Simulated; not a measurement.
# Rb2O: the cost of one run

Method: DFT PBEsol, scalar-relativistic, plane waves, PAW.

2 further runs of the same task are left out: 1 that didn't finish, 1 set aside as unsound or not needed.

### 1 The starting structure

The structure is trigonal, space group R-3m (No. 166). Conventional cell: a = 4.245 Å, b = 4.245 Å, c = 16.352 Å, α = 90.00°, β = 90.00°, γ = 120.00°. Rb (site symmetry 3m) is surrounded by 3 O at 2.74 Å. O (site symmetry -3m) has 6 Rb at 2.74 Å as nearest neighbours.

Coordinates:

```
Rb O
1.0
     2.12263    1.22550    5.45053
    -2.12263    1.22550    5.45053
     0.00000   -2.45100    5.45053
Rb O
2 1
Direct
  0.25803 0.25803 0.25803
  0.74197 0.74197 0.74197
  0.00000 0.00000 0.00000
```

It goes back to an entry of the Materials Project, which need not be the stable form.

It is the result of an earlier relaxation at this level (volume 28.36 Å³/atom; gap on the mesh: 0.75 eV).

### 2 Zero of the scan

The input, input.yaml:

```yaml
crystal:
  lattice:
    - [2.1226275136, 1.2254995664, 5.4505273758]
    - [-2.1226275136, 1.2254995664, 5.4505273758]
    - [0.0, -2.4509991327, 5.4505273758]
  atoms:
    - { symbol: Rb, position: [0.2580326518, 0.2580326518, 0.2580326518] }
    - { symbol: Rb, position: [0.7419673482, 0.7419673482, 0.7419673482] }
    - { symbol: O, position: [0.0, 0.0, 0.0] }
basis:
  ecutwfc: 420
kpoints:
  mp_grid: { grid: [6, 6, 6] }
hamiltonian:
  xc: pbesol
scf:
  occupations: { method: gaussian, width: 0.05 }
output:
  forces: true
  stress: true
  eigenvalues: true
```

On the command line:

```console
> dft run input.yaml --threads 1 --pin off --max-ram 2560MiB --backend cpu --events-out ev --progress --plain --runs-dir out
```

**Question.** How long does this run take on 1 thread of Arm Neoverse V2, shared host, and how much memory does it need?

About 2.3 s, with a peak of 0.35 GiB.
